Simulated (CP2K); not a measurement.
# PM6 run of AlIClF (SMILES [F][Al]([Cl])[I])

What is the vertical electron affinity of AlIClF at PM6? 

The calculation is run with CP2K 2026.2.

## (1) The molecule

The species is AlIClF (4 atoms), meant as a singlet with charge 0. SMILES: `[F][Al]([Cl])[I]`. The shape comes from GFN2-xTB, which is rough for such elements, and wasn't checked as a minimum.

Bond lengths: F1–Al2 1.647 Å, Al2–Cl3 2.012 Å, Al2–I4 2.499 Å. Angles: F1–Al2–Cl3 120.0°, F1–Al2–I4 115.8°, Cl3–Al2–I4 124.3°.

## (2) Energy and forces at PM6

Input file molecule.xyz:

```xyz
4

F      0.463020     0.673630     1.561440
Al     0.105410    -0.044920     0.123790
Cl     1.022790    -1.757960    -0.398780
I     -1.591210     1.129240    -1.286450
```

Input file mol.inp:

```
&GLOBAL
  PROJECT_NAME mol
  RUN_TYPE ENERGY_FORCE
  PRINT_LEVEL MEDIUM
&END GLOBAL
&FORCE_EVAL
  METHOD Quickstep
  &DFT
    CHARGE 0
    MULTIPLICITY 1
    &QS
      METHOD PM6
      EPS_DEFAULT 1.0E-10
      &SE
        &COULOMB
          CUTOFF [angstrom] 50
          RC_RANGE [angstrom] 0
        &END COULOMB
        &EXCHANGE
          CUTOFF [angstrom] 50
          RC_RANGE [angstrom] 0
        &END EXCHANGE
      &END SE
    &END QS
    &POISSON
      PERIODIC NONE
      POISSON_SOLVER ANALYTIC
    &END POISSON
    &SCF
      SCF_GUESS ATOMIC
      EPS_SCF 1.0E-06
      MAX_SCF 80
      ADDED_MOS 2
      &DIAGONALIZATION
        ALGORITHM STANDARD
      &END DIAGONALIZATION
      &MIXING
        METHOD DIRECT_P_MIXING
        ALPHA 0.4
      &END MIXING
    &END SCF
    &PRINT
      &MOMENTS
        PERIODIC F
        REFERENCE COM
        MAX_MOMENT 1
      &END MOMENTS
      &MO ON
        ENERGIES T
        OCCUPATION_NUMBERS T
        NDIGITS 6
        &EACH
          QS_SCF 0
        &END EACH
        ADD_LAST NUMERIC
      &END MO
      &HIRSHFELD OFF
      &END HIRSHFELD
    &END PRINT
  &END DFT
  &SUBSYS
    &CELL
      ABC [angstrom] 12.6 12.9 12.8
      PERIODIC NONE
    &END CELL
    &TOPOLOGY
      COORD_FILE_NAME molecule.xyz
      COORD_FILE_FORMAT XYZ
      &CENTER_COORDINATES
      &END CENTER_COORDINATES
    &END TOPOLOGY
  &END SUBSYS
  &PRINT
    &FORCES ON
    &END FORCES
  &END PRINT
&END FORCE_EVAL
```

Command:

```bash
$ OMP_NUM_THREADS=1 cp2k.psmp mol.inp > mol.out
```

Log:

```text
CP2K| version string:                                       CP2K version 2026.2
[...]
 GLOBAL| Method name                                                        CP2K
[...]
 GLOBAL| Run type                                                   ENERGY_FORCE
[...]
                             - Atoms:                                          4
[...]
                             - Spherical basis functions:                     31
[...]
 Number of electrons:                                                         24
[...]
     1 P_Mix/Diag. 0.40E+00    0.0     0.52297778       -35.4289134180 -3.54E+01
[...]
    15 DIIS/Diag.  0.13E-06    0.0     0.00000033       -37.8802441181 -2.23E-11
  *** SCF run converged in    15 steps ***
  Core-core repulsion energy [eV]:                            907.51371486709536
  Core Hamiltonian energy [eV]:                             -1721.27156024447163
  Two-electron integral energy [eV]:                         -434.03203579980192
  Electronic energy [eV]:                                   -1938.28757814437267
  Total energy [eV]:                                        -1030.77386327727709
  Atomic reference energy [eV]:                              1023.88752727956978
  Heat of formation [kcal/mol]:                              -158.80269324356675
[...]
 SE_DIPOLE| Moment [Debye]          0.24621775       0.30510161       0.74652356
 SE_DIPOLE| Derivative [a.u.]       0.00000000       0.00000000       0.00000000
 ENERGY| Total FORCE_EVAL ( QS ) energy [hartree]            -37.880244118085614
 FORCES| Atomic forces [hartree/bohr]
 FORCES|   Atom     x               y               z               |f|
 FORCES|      1 -1.10528715E-04 -9.87418660E-03 -1.17511965E-02   1.53493452E-02
 FORCES|      2 -1.74065408E-02  3.53885121E-02  1.29903864E-02   4.15220976E-02
 FORCES|      3  1.40560087E-02 -2.28963731E-02 -3.93465816E-03   2.71532101E-02
 FORCES|      4  3.46106073E-03 -2.61795242E-03  2.69546826E-03   5.10863635E-03
 FORCES| Sum     5.55111512E-17  1.94289029E-16  1.66533454E-16
 FORCES| Total atomic force                                       2.61845577E-16
[...]
```

It took 0.88 s on 1 thread of Intel Xeon 6975P-C (Granite Rapids), shared host; peak memory 0.19 GiB.

## (3) The doublet anion, same level

molecule.xyz is that of step 2.

Input file calc.inp:

```
&GLOBAL
  PROJECT calc
  RUN_TYPE ENERGY_FORCE
  PRINT_LEVEL MEDIUM
&END
&FORCE_EVAL
  METHOD QUICKSTEP
  &DFT
    CHARGE -1
    MULTIPLICITY 2
    UKS T
    &QS
      METHOD PM6
      EPS_DEFAULT 1.0E-10
      &SE
        &COULOMB
          CUTOFF [angstrom] 50
          RC_RANGE [angstrom] 0
        &END
        &EXCHANGE
          CUTOFF [angstrom] 50
          RC_RANGE [angstrom] 0
        &END
      &END
    &END
    &POISSON
      PERIODIC NONE
      POISSON_SOLVER ANALYTIC
    &END
    &SCF
      SCF_GUESS ATOMIC
      EPS_SCF 1.0E-06
      MAX_SCF 50
      &OT
        MINIMIZER DIIS
        PRECONDITIONER FULL_ALL
      &END
      &OUTER_SCF
        EPS_SCF 1.0E-06
        MAX_SCF 10
      &END
    &END
    &PRINT
      &MOMENTS
        PERIODIC F
        REFERENCE COM
        MAX_MOMENT 1
      &END
      &MO_CUBES
        NLUMO 1
        NHOMO -1
        WRITE_CUBE F
      &END
      &HIRSHFELD OFF
      &END
    &END
  &END
  &SUBSYS
    &CELL
      ABC 12.6 12.9 12.8
      PERIODIC NONE
    &END
    &TOPOLOGY
      COORD_FILE_NAME molecule.xyz
      COORD_FILE_FORMAT XYZ
      &CENTER_COORDINATES
      &END
    &END
  &END
  &PRINT
    &FORCES ON
    &END
  &END
&END
```

Command:

```bash
$ OMP_NUM_THREADS=1 cp2k.psmp -i calc.inp > calc.out 2>&1
```

Log:

```text
CP2K| version string:                                       CP2K version 2026.2
[...]
 GLOBAL| Method name                                                        CP2K
[...]
 GLOBAL| Run type                                                   ENERGY_FORCE
[...]
                             - Atoms:                                          4
[...]
                             - Spherical basis functions:                     31
[...]
 Number of electrons:                                                         13
[...]
     1 OT DIIS     0.15E+00    0.0     0.15416943       -34.6375983284 -3.46E+01
[...]
    29 OT DIIS     0.15E+00    0.0     0.00000023       -37.9024020085 -1.55E-08
  *** SCF run converged in    29 steps ***
  Core-core repulsion energy [eV]:                            907.51371486709536
  Core Hamiltonian energy [eV]:                             -1758.55201673134593
  Two-electron integral energy [eV]:                         -360.67701655008085
  Electronic energy [eV]:                                   -1938.89052500638627
  Total energy [eV]:                                        -1031.37681013929091
  Atomic reference energy [eV]:                              1023.88752727956978
  Heat of formation [kcal/mol]:                              -172.70697929676410
[...]
 SE_DIPOLE| Moment [Debye]          1.54879332      -1.30922373       2.32806129
 SE_DIPOLE| Derivative [a.u.]       0.00000000       0.00000000       0.00000000
 *** WARNING in qs_scf_post_se.F:140 :: Printing of MO cube files not ***
 *** implemented for Semi-Empirical method.                           ***
 ENERGY| Total FORCE_EVAL ( QS ) energy [hartree]            -37.902402008468322
 FORCES| Atomic forces [hartree/bohr]
 FORCES|   Atom     x               y               z               |f|
 FORCES|      1  1.94120894E-02  6.54827369E-03  2.46111036E-02   3.20221099E-02
 FORCES|      2 -2.79492723E-02  2.78928570E-02  2.62734684E-02   4.74285613E-02
 FORCES|      3  4.72306381E-02 -6.62459950E-02 -1.42844175E-02   8.26033269E-02
 FORCES|      4 -3.86934553E-02  3.18048643E-02 -3.66001544E-02   6.20347014E-02
 FORCES| Sum    -1.11022302E-16  0.00000000E+00  7.21644966E-16
 FORCES| Total atomic force                                       7.30135199E-16
[...]
```

It took 1.8 s on 1 thread of Intel Xeon 6975P-C (Granite Rapids), shared host; peak memory 0.19 GiB.

## (4) What came out

At PM6:

| quantity | value |
| --- | --- |
| singlet AlIClF: total energy | -37.88024 Eh |
| singlet AlIClF: dipole moment | 0.84 D |
| singlet AlIClF: HOMO energy | -10.39 eV |
| singlet AlIClF: LUMO energy | -0.25 eV |
| singlet AlIClF: HOMO–LUMO gap | 10.14 eV |
| singlet AlIClF: heat of formation at this unrelaxed shape | -158.8 kcal/mol |
| singlet AlIClF: largest force on an atom | 2.135 eV/Å |
| doublet anion: total energy | -37.90240 Eh |
| doublet anion: heat of formation at this unrelaxed shape | -172.7 kcal/mol |
| doublet anion: largest force on an atom | 4.248 eV/Å |
| vertical electron affinity (to the doublet anion) | 0.603 eV |

What this shows: At fixed nuclei the extra electron is bound by 0.60 eV (13.9 kcal/mol). The largest force (singlet AlIClF) is 2.14 eV/Å: the shape isn't a stationary point for this species at this level. A minimal valence basis can't be trusted even for the sign of an electron affinity.
